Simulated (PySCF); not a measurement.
# From one method to the next for SrBr⁻

Starting from one script, swap the method and compare what comes out for SrBr⁻.

Computed with PySCF 2.14.0. Level: method and basis as typed in the scripts.

4 further runs of the same task are left out: 1 for a known fault of the program, 3 that didn't finish.

## (1) The system as given

SrBr⁻: 2 atoms, charge -1, spin multiplicity 1.

Bond lengths: Sr1–Br2 2.584 Å.

## (2) The run that the others are compared with

input.py reads:

```python
from pyscf import gto, scf

mol = gto.M(
    atom='Sr 0 0 0; Br 0 0 2.584',
    basis='ano-rcc-vdzp',
    charge=-1,
    spin=0,
    symmetry=True,
    verbose=4,
)
mf = scf.RHF(mol)
mf = mf.sfx2c1e()
mf.kernel()
mf.dip_moment()
print('orbital energies (hartree):', mf.mo_energy[..., max(0, mol.nelec[1]-3):mol.nelec[0]+3].round(4))
```

The run is started by

```console
$ OMP_NUM_THREADS=1 python input.py
```

The log of the run (excerpt; [...] marks lines left out):

```text
[lines on the frontier levels of each cycle are left out]
PySCF version 2.14.0

[INPUT] verbose = 4
[INPUT] num. atoms = 2
[INPUT] num. electrons = 74
[INPUT] charge = -1
[INPUT] spin (= nelec alpha-beta = 2S) = 0
[INPUT] symmetry True subgroup None
[INPUT] Mole.unit = angstrom
[INPUT] Symbol           X                Y                Z      unit          X                Y                Z       unit  Magmom
[INPUT]  1 Sr     0.000000000000   0.000000000000   0.000000000000 AA    0.000000000000   0.000000000000   0.000000000000 Bohr   0.0
[INPUT]  2 Br     0.000000000000   0.000000000000   2.584000000000 AA    0.000000000000   0.000000000000   4.883052305876 Bohr   0.0

nuclear repulsion = 272.370623267647
point group symmetry = Coov
symmetry origin: [0.         0.         2.34118946]
symmetry axis x: [1. 0. 0.]
symmetry axis y: [0. 1. 0.]
symmetry axis z: [0. 0. 1.]
num. orbitals of irrep A1 = 24
num. orbitals of irrep E1x = 13
num. orbitals of irrep E1y = 13
num. orbitals of irrep E2x = 4
num. orbitals of irrep E2y = 4
number of shells = 6
number of NR pGTOs = 266
number of NR cGTOs = 58
basis = ano-rcc-vdzp
ecp = {}

******** <class 'pyscf.x2c.sfx2c1e.sfX2C1eSymAdaptedRHF'> ********
method = sfX2C1eSymAdaptedRHF
initial guess = minao
damping factor = 0
level_shift factor = 0
DIIS = <class 'pyscf.scf.diis.CDIIS'>
diis_start_cycle = 1
diis_space = 8
diis_damp = 0
SCF conv_tol = 1e-09
SCF conv_tol_grad = None
SCF max_cycles = 50
direct_scf = True
direct_scf_tol = 1e-13

******** <class 'pyscf.x2c.sfx2c1e.SpinFreeX2CHelper'> ********
approx = 1e
xuncontract = 1
Freeze 0 electrons in irreps []
    74 free electrons in irreps A1 E1x E1y E2x E2y
Set gradient conv threshold to 3.16228e-05
Initial guess from minao.
init E= -5781.88626569652
cycle= 1 E= -5781.77204897174  delta_E= 0.114  |g|= 0.249  |ddm|= 1.72
cycle= 2 E= -5781.80386790418  delta_E= -0.0318  |g|= 0.125  |ddm|= 0.698
cycle= 3 E= -5781.80809954916  delta_E= -0.00423  |g|= 0.0176  |ddm|= 0.145
cycle= 4 E= -5781.80858761368  delta_E= -0.000488  |g|= 0.00574  |ddm|= 0.125
cycle= 5 E= -5781.80863794077  delta_E= -5.03e-05  |g|= 0.0012  |ddm|= 0.0482
cycle= 6 E= -5781.80863949136  delta_E= -1.55e-06  |g|= 0.000414  |ddm|= 0.00745
cycle= 7 E= -5781.80863968097  delta_E= -1.9e-07  |g|= 7.65e-05  |ddm|= 0.00253
cycle= 8 E= -5781.8086396889  delta_E= -7.92e-09  |g|= 1.81e-05  |ddm|= 0.000468
cycle= 9 E= -5781.80863968927  delta_E= -3.77e-10  |g|= 4.14e-06  |ddm|= 0.00012
Extra cycle  E= -5781.80863968929  delta_E= -1.36e-11  |g|= 1.63e-06  |ddm|= 1.24e-05
converged SCF energy = -5781.80863968929
Dipole moment(X, Y, Z, Debye):  0.00000,  0.00000, -2.39162
orbital energies (hartree): [-0.2369 -0.2369 -0.0146  0.183   0.183   0.2093]
```

It took 12 s on 1 thread of Arm Neoverse N1, shared host.

Base result: E(SCF) = -5781.808640 Eh, 9 cycles.

The bond length is a typed value, not an optimised one. The dipole of an ion depends on the origin.

## (3) MP2

Run 1 changes step after the SCF: none → mp2.

Changes to input.py since step 2:

```diff
@@ -1,2 +1,2 @@
-from pyscf import gto, scf
+from pyscf import gto, scf, mp
 
@@ -13,2 +13,3 @@
 mf.kernel()
+mp.MP2(mf).kernel()
 mf.dip_moment()
```

The run is started by

```console
$ OMP_NUM_THREADS=1 python input.py
```

The log of the run:

```text
PySCF version 2.14.0

[INPUT] verbose = 4
[INPUT] num. atoms = 2
[INPUT] num. electrons = 74
[INPUT] charge = -1
[INPUT] spin (= nelec alpha-beta = 2S) = 0
[INPUT] symmetry True subgroup None
[INPUT] Mole.unit = angstrom
[INPUT] Symbol           X                Y                Z      unit          X                Y                Z       unit  Magmom
[INPUT]  1 Sr     0.000000000000   0.000000000000   0.000000000000 AA    0.000000000000   0.000000000000   0.000000000000 Bohr   0.0
[INPUT]  2 Br     0.000000000000   0.000000000000   2.584000000000 AA    0.000000000000   0.000000000000   4.883052305876 Bohr   0.0

nuclear repulsion = 272.370623267647
point group symmetry = Coov
symmetry origin: [0.         0.         2.34118946]
symmetry axis x: [1. 0. 0.]
symmetry axis y: [0. 1. 0.]
symmetry axis z: [0. 0. 1.]
num. orbitals of irrep A1 = 24
num. orbitals of irrep E1x = 13
num. orbitals of irrep E1y = 13
num. orbitals of irrep E2x = 4
num. orbitals of irrep E2y = 4
number of shells = 6
number of NR pGTOs = 266
number of NR cGTOs = 58
basis = ano-rcc-vdzp
ecp = {}

******** <class 'pyscf.x2c.sfx2c1e.sfX2C1eSymAdaptedRHF'> ********
method = sfX2C1eSymAdaptedRHF
initial guess = minao
damping factor = 0
level_shift factor = 0
DIIS = <class 'pyscf.scf.diis.CDIIS'>
diis_start_cycle = 1
diis_space = 8
diis_damp = 0
SCF conv_tol = 1e-09
SCF conv_tol_grad = None
SCF max_cycles = 50
direct_scf = True
direct_scf_tol = 1e-13

******** <class 'pyscf.x2c.sfx2c1e.SpinFreeX2CHelper'> ********
approx = 1e
xuncontract = 1
Freeze 0 electrons in irreps []
    74 free electrons in irreps A1 E1x E1y E2x E2y
Set gradient conv threshold to 3.16228e-05
Initial guess from minao.
init E= -5781.88626569652
HOMO (A1) = -0.135534633828114  LUMO (E1y) = 0.047546330052693  gap/eV = 4.98189
cycle= 1 E= -5781.77204897174  delta_E= 0.114  |g|= 0.249  |ddm|= 1.72
HOMO (A1) = -0.00878790682809405  LUMO (E1y) = 0.191802555417605  gap/eV = 5.45834
cycle= 2 E= -5781.80386790418  delta_E= -0.0318  |g|= 0.125  |ddm|= 0.698
HOMO (A1) = -0.0125126308602437  LUMO (E1y) = 0.186881068994341  gap/eV = 5.42578
cycle= 3 E= -5781.80809954916  delta_E= -0.00423  |g|= 0.0176  |ddm|= 0.145
HOMO (A1) = -0.0148561562202469  LUMO (E1y) = 0.18384988189195  gap/eV = 5.40707
cycle= 4 E= -5781.80858761368  delta_E= -0.000488  |g|= 0.00574  |ddm|= 0.125
HOMO (A1) = -0.014778130255038  LUMO (E1y) = 0.182960537456931  gap/eV = 5.38074
cycle= 5 E= -5781.80863794077  delta_E= -5.03e-05  |g|= 0.0012  |ddm|= 0.0482
HOMO (A1) = -0.0146523771411255  LUMO (E1y) = 0.182989823583732  gap/eV = 5.37812
cycle= 6 E= -5781.80863949136  delta_E= -1.55e-06  |g|= 0.000414  |ddm|= 0.00745
HOMO (A1) = -0.0146148366992365  LUMO (E1y) = 0.182997039361614  gap/eV = 5.37729
cycle= 7 E= -5781.80863968097  delta_E= -1.9e-07  |g|= 7.65e-05  |ddm|= 0.00253
HOMO (A1) = -0.01460633291934  LUMO (E1y) = 0.183008911232409  gap/eV = 5.37738
cycle= 8 E= -5781.8086396889  delta_E= -7.92e-09  |g|= 1.81e-05  |ddm|= 0.000468
HOMO (A1) = -0.0146058709443719  LUMO (E1y) = 0.18300976073711  gap/eV = 5.37740
cycle= 9 E= -5781.80863968927  delta_E= -3.77e-10  |g|= 4.14e-06  |ddm|= 0.00012
HOMO (A1) = -0.0146054556912096  LUMO (E1y) = 0.183010141904258  gap/eV = 5.37739
Extra cycle  E= -5781.80863968929  delta_E= -1.36e-11  |g|= 1.63e-06  |ddm|= 1.24e-05
converged SCF energy = -5781.80863968929

******** <class 'pyscf.mp.mp2.RMP2'> ********
nocc = 37, nmo = 58
E(RMP2) = -5782.13178067593  E_corr = -0.323140986639414
E(SCS-RMP2) = -5782.10864955058  E_corr = -0.300009861288631
E_corr(same-spin) = -0.101260756936922
E_corr(oppo-spin) = -0.221880229702492
Dipole moment(X, Y, Z, Debye):  0.00000,  0.00000, -2.39162
orbital energies (hartree): [-0.2369 -0.2369 -0.0146  0.183   0.183   0.2093]
```

Run time: 12 s. Hardware: 1 thread of Arm Neoverse N1, shared host.

Outcome: E(SCF) = -5781.808640 Eh (no change), 9 cycles, E(MP2) − E(SCF) = -0.32314 Eh.

## (4) Population analysis

Run 2 changes step after the SCF: none → analyze.

Changes to input.py since step 2:

```diff
@@ -13,3 +13,3 @@
 mf.kernel()
-mf.dip_moment()
+mf.analyze()
 print('orbital energies (hartree):', mf.mo_energy[..., max(0, mol.nelec[1]-3):mol.nelec[0]+3].round(4))
```

The run is started by

```console
$ OMP_NUM_THREADS=1 python input.py
```

The log of the run:

```text
PySCF version 2.14.0

[INPUT] verbose = 4
[INPUT] num. atoms = 2
[INPUT] num. electrons = 74
[INPUT] charge = -1
[INPUT] spin (= nelec alpha-beta = 2S) = 0
[INPUT] symmetry True subgroup None
[INPUT] Mole.unit = angstrom
[INPUT] Symbol           X                Y                Z      unit          X                Y                Z       unit  Magmom
[INPUT]  1 Sr     0.000000000000   0.000000000000   0.000000000000 AA    0.000000000000   0.000000000000   0.000000000000 Bohr   0.0
[INPUT]  2 Br     0.000000000000   0.000000000000   2.584000000000 AA    0.000000000000   0.000000000000   4.883052305876 Bohr   0.0

nuclear repulsion = 272.370623267647
point group symmetry = Coov
symmetry origin: [0.         0.         2.34118946]
symmetry axis x: [1. 0. 0.]
symmetry axis y: [0. 1. 0.]
symmetry axis z: [0. 0. 1.]
num. orbitals of irrep A1 = 24
num. orbitals of irrep E1x = 13
num. orbitals of irrep E1y = 13
num. orbitals of irrep E2x = 4
num. orbitals of irrep E2y = 4
number of shells = 6
number of NR pGTOs = 266
number of NR cGTOs = 58
basis = ano-rcc-vdzp
ecp = {}

******** <class 'pyscf.x2c.sfx2c1e.sfX2C1eSymAdaptedRHF'> ********
method = sfX2C1eSymAdaptedRHF
initial guess = minao
damping factor = 0
level_shift factor = 0
DIIS = <class 'pyscf.scf.diis.CDIIS'>
diis_start_cycle = 1
diis_space = 8
diis_damp = 0
SCF conv_tol = 1e-09
SCF conv_tol_grad = None
SCF max_cycles = 50
direct_scf = True
direct_scf_tol = 1e-13

******** <class 'pyscf.x2c.sfx2c1e.SpinFreeX2CHelper'> ********
approx = 1e
xuncontract = 1
Freeze 0 electrons in irreps []
    74 free electrons in irreps A1 E1x E1y E2x E2y
Set gradient conv threshold to 3.16228e-05
Initial guess from minao.
init E= -5781.88626569652
HOMO (A1) = -0.135534633828114  LUMO (E1y) = 0.047546330052693  gap/eV = 4.98189
cycle= 1 E= -5781.77204897174  delta_E= 0.114  |g|= 0.249  |ddm|= 1.72
HOMO (A1) = -0.00878790682809405  LUMO (E1y) = 0.191802555417605  gap/eV = 5.45834
cycle= 2 E= -5781.80386790418  delta_E= -0.0318  |g|= 0.125  |ddm|= 0.698
HOMO (A1) = -0.0125126308602437  LUMO (E1y) = 0.186881068994341  gap/eV = 5.42578
cycle= 3 E= -5781.80809954916  delta_E= -0.00423  |g|= 0.0176  |ddm|= 0.145
HOMO (A1) = -0.0148561562202469  LUMO (E1y) = 0.18384988189195  gap/eV = 5.40707
cycle= 4 E= -5781.80858761368  delta_E= -0.000488  |g|= 0.00574  |ddm|= 0.125
HOMO (A1) = -0.014778130255038  LUMO (E1y) = 0.182960537456931  gap/eV = 5.38074
cycle= 5 E= -5781.80863794077  delta_E= -5.03e-05  |g|= 0.0012  |ddm|= 0.0482
HOMO (A1) = -0.0146523771411255  LUMO (E1y) = 0.182989823583732  gap/eV = 5.37812
cycle= 6 E= -5781.80863949136  delta_E= -1.55e-06  |g|= 0.000414  |ddm|= 0.00745
HOMO (A1) = -0.0146148366992365  LUMO (E1y) = 0.182997039361614  gap/eV = 5.37729
cycle= 7 E= -5781.80863968097  delta_E= -1.9e-07  |g|= 7.65e-05  |ddm|= 0.00253
HOMO (A1) = -0.01460633291934  LUMO (E1y) = 0.183008911232409  gap/eV = 5.37738
cycle= 8 E= -5781.8086396889  delta_E= -7.92e-09  |g|= 1.81e-05  |ddm|= 0.000468
HOMO (A1) = -0.0146058709443719  LUMO (E1y) = 0.18300976073711  gap/eV = 5.37740
cycle= 9 E= -5781.80863968927  delta_E= -3.77e-10  |g|= 4.14e-06  |ddm|= 0.00012
HOMO (A1) = -0.0146054556912096  LUMO (E1y) = 0.183010141904258  gap/eV = 5.37739
Extra cycle  E= -5781.80863968929  delta_E= -1.36e-11  |g|= 1.63e-06  |ddm|= 1.24e-05
converged SCF energy = -5781.80863968929
**** SCF Summaries ****
Total Energy =                       -5781.808639689286792
Nuclear Repulsion Energy =             272.370623267647034
One-electron Energy =                -8579.211541332146226
Two-electron Energy =                 2525.032278375212172
Two-electron Coulomb Energy =         2720.513190885471886
DFT Exchange-Correlation Energy =     -195.480912510259714
HOMO-LUMO gap [eV] =                     5.377394309743254
Wave-function symmetry id = 0
occupancy for each irrep:     A1  E1x  E1y  E2x  E2y
                              17    8    8    2    2
**** MO energy ****
MO #1 (A1 #1), energy= -595.023812613899 occ= 2
MO #2 (A1 #2), energy= -497.947828857237 occ= 2
MO #3 (A1 #3), energy= -82.9226017312309 occ= 2
MO #4 (E1x #1), energy= -73.4683166283204 occ= 2
MO #5 (E1y #1), energy= -73.4683166283204 occ= 2
MO #6 (A1 #4), energy= -73.468054967382 occ= 2
MO #7 (A1 #5), energy= -66.8467893952714 occ= 2
MO #8 (E1x #2), energy= -58.7493324301058 occ= 2
MO #9 (E1y #2), energy= -58.7493324301058 occ= 2
MO #10 (A1 #6), energy= -58.7491611368232 occ= 2
MO #11 (A1 #7), energy= -13.7729877855898 occ= 2
MO #12 (E1x #3), energy= -10.6238386742159 occ= 2
MO #13 (E1y #3), energy= -10.6238386742159 occ= 2
MO #14 (A1 #8), energy= -10.6223338023254 occ= 2
MO #15 (A1 #9), energy= -9.94771576366373 occ= 2
MO #16 (A1 #10), energy= -7.30240796901626 occ= 2
MO #17 (E1x #4), energy= -7.3011626813698 occ= 2
MO #18 (E1y #4), energy= -7.3011626813698 occ= 2
MO #19 (E2x #1), energy= -5.40736444357185 occ= 2
MO #20 (E2y #1), energy= -5.40736444357185 occ= 2
MO #21 (E1x #5), energy= -5.40572391445521 occ= 2
MO #22 (E1y #5), energy= -5.40572391445521 occ= 2
MO #23 (A1 #11), energy= -5.40554975820637 occ= 2
MO #24 (A1 #12), energy= -2.90794248872363 occ= 2
MO #25 (E1x #6), energy= -2.90759390411683 occ= 2
MO #26 (E1y #6), energy= -2.90759390411683 occ= 2
MO #27 (E2x #2), energy= -2.90725171130478 occ= 2
MO #28 (E2y #2), energy= -2.90725171130478 occ= 2
MO #29 (A1 #13), energy= -1.77381878380093 occ= 2
MO #30 (A1 #14), energy= -0.945531102282065 occ= 2
MO #31 (E1x #7), energy= -0.924513999986727 occ= 2
MO #32 (E1y #7), energy= -0.924513999986727 occ= 2
MO #33 (A1 #15), energy= -0.803312150035288 occ= 2
MO #34 (A1 #16), energy= -0.255135280560411 occ= 2
MO #35 (E1x #8), energy= -0.236853550819952 occ= 2
MO #36 (E1y #8), energy= -0.236853550819952 occ= 2
MO #37 (A1 #17), energy= -0.0146054556912096 occ= 2
MO #38 (E1x #9), energy= 0.183010141904258 occ= 0
MO #39 (E1y #9), energy= 0.183010141904258 occ= 0
MO #40 (A1 #18), energy= 0.209263737118283 occ= 0
MO #41 (A1 #19), energy= 0.337279872848006 occ= 0
MO #42 (A1 #20), energy= 0.579593532268888 occ= 0
MO #43 (E1x #10), energy= 0.582410139594006 occ= 0
MO #44 (E1y #10), energy= 0.582410139594006 occ= 0
MO #45 (E2x #3), energy= 0.627287717303446 occ= 0
MO #46 (E2y #3), energy= 0.627287717303446 occ= 0
MO #47 (E1x #11), energy= 0.651276976708005 occ= 0
MO #48 (E1y #11), energy= 0.651276976708005 occ= 0
MO #49 (A1 #21), energy= 0.683082061104033 occ= 0
MO #50 (E1x #12), energy= 0.763543905834629 occ= 0
MO #51 (E1y #12), energy= 0.763543905834629 occ= 0
MO #52 (A1 #22), energy= 0.787857833126315 occ= 0
MO #53 (E2x #4), energy= 0.829816489705469 occ= 0
MO #54 (E2y #4), energy= 0.829816489705469 occ= 0
MO #55 (A1 #23), energy= 0.905928170168476 occ= 0
MO #56 (E1x #13), energy= 0.920033044025691 occ= 0
MO #57 (E1y #13), energy= 0.920033044025691 occ= 0
MO #58 (A1 #24), energy= 1.37356411580193 occ= 0
 ** Mulliken pop on meta-lowdin orthogonal AOs  **
 ** Mulliken pop  **
pop of  0 Sr 1s           2.00000
pop of  0 Sr 2s           2.00000
pop of  0 Sr 3s           2.00000
pop of  0 Sr 4s           1.99997
pop of  0 Sr 5s           1.83801
pop of  0 Sr 6s           0.04308
pop of  0 Sr 2px          2.00000
pop of  0 Sr 2py          2.00000
pop of  0 Sr 2pz          2.00000
pop of  0 Sr 3px          2.00000
pop of  0 Sr 3py          2.00000
pop of  0 Sr 3pz          2.00000
pop of  0 Sr 4px          1.99989
pop of  0 Sr 4py          1.99989
pop of  0 Sr 4pz          1.99955
pop of  0 Sr 5px          0.00228
pop of  0 Sr 5py          0.00228
pop of  0 Sr 5pz          0.09431
pop of  0 Sr 6px          0.00005
pop of  0 Sr 6py          0.00005
pop of  0 Sr 6pz          0.00285
pop of  0 Sr 3dxy         2.00000
pop of  0 Sr 3dyz         2.00000
pop of  0 Sr 3dz^2        2.00000
pop of  0 Sr 3dxz         2.00000
pop of  0 Sr 3dx2-y2      2.00000
pop of  0 Sr 4dxy         0.00000
pop of  0 Sr 4dyz         0.00370
pop of  0 Sr 4dz^2        0.01786
pop of  0 Sr 4dxz         0.00370
pop of  0 Sr 4dx2-y2      0.00000
pop of  1 Br 1s           2.00000
pop of  1 Br 2s           2.00000
pop of  1 Br 3s           1.99957
pop of  1 Br 4s           1.99264
pop of  1 Br 5s           0.02610
pop of  1 Br 2px          2.00000
pop of  1 Br 2py          2.00000
pop of  1 Br 2pz          2.00000
pop of  1 Br 3px          2.00000
pop of  1 Br 3py          2.00000
pop of  1 Br 3pz          2.00000
pop of  1 Br 4px          1.98257
pop of  1 Br 4py          1.98257
pop of  1 Br 4pz          1.97000
pop of  1 Br 5px          0.00880
pop of  1 Br 5py          0.00880
pop of  1 Br 5pz          0.01145
pop of  1 Br 3dxy         1.99999
pop of  1 Br 3dyz         1.99999
pop of  1 Br 3dz^2        1.99998
pop of  1 Br 3dxz         1.99999
pop of  1 Br 3dx2-y2      1.99999
pop of  1 Br 4dxy         0.00001
pop of  1 Br 4dyz         0.00272
pop of  1 Br 4dz^2        0.00464
pop of  1 Br 4dxz         0.00272
pop of  1 Br 4dx2-y2      0.00001
 ** Mulliken atomic charges  **
charge of    0Sr =     -0.00748
charge of    1Br =     -0.99252
Dipole moment(X, Y, Z, Debye):  0.00000,  0.00000, -2.39162
orbital energies (hartree): [-0.2369 -0.2369 -0.0146  0.183   0.183   0.2093]
```

It took 12 s on 1 thread of Arm Neoverse N1, shared host.

Outcome: E(SCF) = -5781.808640 Eh (no change), 9 cycles.

## (5) UHF

Run 3 changes SCF type: RHF → UHF.

input.py reads:

```python
from pyscf import gto, scf

mol = gto.M(
    atom='Sr 0 0 0; Br 0 0 2.584',
    basis='ano-rcc-vdzp',
    charge=-1,
    spin=0,
    symmetry=True,
    verbose=4,
)
mf = scf.UHF(mol)
mf = mf.sfx2c1e()
mf.kernel()
mf.dip_moment()
print('orbital energies (hartree):', [e[max(0, n-3):n+3].round(4) for e, n in zip(mf.mo_energy, mol.nelec)])
```

The run is started by

```console
$ OMP_NUM_THREADS=1 python input.py
```

The log of the run:

```text
[lines on the frontier levels of each cycle are left out]
PySCF version 2.14.0

[INPUT] verbose = 4
[INPUT] num. atoms = 2
[INPUT] num. electrons = 74
[INPUT] charge = -1
[INPUT] spin (= nelec alpha-beta = 2S) = 0
[INPUT] symmetry True subgroup None
[INPUT] Mole.unit = angstrom
[INPUT] Symbol           X                Y                Z      unit          X                Y                Z       unit  Magmom
[INPUT]  1 Sr     0.000000000000   0.000000000000   0.000000000000 AA    0.000000000000   0.000000000000   0.000000000000 Bohr   0.0
[INPUT]  2 Br     0.000000000000   0.000000000000   2.584000000000 AA    0.000000000000   0.000000000000   4.883052305876 Bohr   0.0

nuclear repulsion = 272.370623267647
point group symmetry = Coov
symmetry origin: [0.         0.         2.34118946]
symmetry axis x: [1. 0. 0.]
symmetry axis y: [0. 1. 0.]
symmetry axis z: [0. 0. 1.]
num. orbitals of irrep A1 = 24
num. orbitals of irrep E1x = 13
num. orbitals of irrep E1y = 13
num. orbitals of irrep E2x = 4
num. orbitals of irrep E2y = 4
number of shells = 6
number of NR pGTOs = 266
number of NR cGTOs = 58
basis = ano-rcc-vdzp
ecp = {}

******** <class 'pyscf.x2c.sfx2c1e.sfX2C1eSymAdaptedUHF'> ********
method = sfX2C1eSymAdaptedUHF
initial guess = minao
damping factor = 0
level_shift factor = 0
DIIS = <class 'pyscf.scf.diis.CDIIS'>
diis_start_cycle = 1
diis_space = 8
diis_damp = 0
SCF conv_tol = 1e-09
SCF conv_tol_grad = None
SCF max_cycles = 50
direct_scf = True
direct_scf_tol = 1e-13
number electrons alpha = 37  beta = 37

******** <class 'pyscf.x2c.sfx2c1e.SpinFreeX2CHelper'> ********
approx = 1e
xuncontract = 1
Freeze 0 electrons in irreps []
    74 free electrons in irreps A1 E1x E1y E2x E2y
Set gradient conv threshold to 3.16228e-05
init E= -5781.88626569652
cycle= 1 E= -5781.77204897173  delta_E= 0.114  |g|= 0.176  |ddm|= 1.22
cycle= 2 E= -5781.80386790418  delta_E= -0.0318  |g|= 0.0886  |ddm|= 0.493
cycle= 3 E= -5781.80809954916  delta_E= -0.00423  |g|= 0.0124  |ddm|= 0.103
cycle= 4 E= -5781.80858761369  delta_E= -0.000488  |g|= 0.00406  |ddm|= 0.0887
cycle= 5 E= -5781.80863794077  delta_E= -5.03e-05  |g|= 0.000851  |ddm|= 0.0341
cycle= 6 E= -5781.80863949136  delta_E= -1.55e-06  |g|= 0.000293  |ddm|= 0.00527
cycle= 7 E= -5781.80863968098  delta_E= -1.9e-07  |g|= 5.41e-05  |ddm|= 0.00179
cycle= 8 E= -5781.8086396889  delta_E= -7.92e-09  |g|= 1.28e-05  |ddm|= 0.000331
cycle= 9 E= -5781.80863968928  delta_E= -3.8e-10  |g|= 2.93e-06  |ddm|= 8.52e-05
Extra cycle  E= -5781.80863968929  delta_E= -1.46e-11  |g|= 1.15e-06  |ddm|= 8.79e-06
converged SCF energy = -5781.80863968929  <S^2> = 3.4816594e-13  2S+1 = 1
Dipole moment(X, Y, Z, Debye):  0.00000,  0.00000, -2.39162
orbital energies (hartree): [array([-0.2369, -0.2369, -0.0146,  0.183 ,  0.183 ,  0.2093]), array([-0.2369, -0.2369, -0.0146,  0.183 ,  0.183 ,  0.2093])]
```

It took 12 s on 1 thread of Arm Neoverse N1, shared host.

Result: E(SCF) = -5781.808640 Eh (no change), 9 cycles.

(Continued in part 2 of 2.)
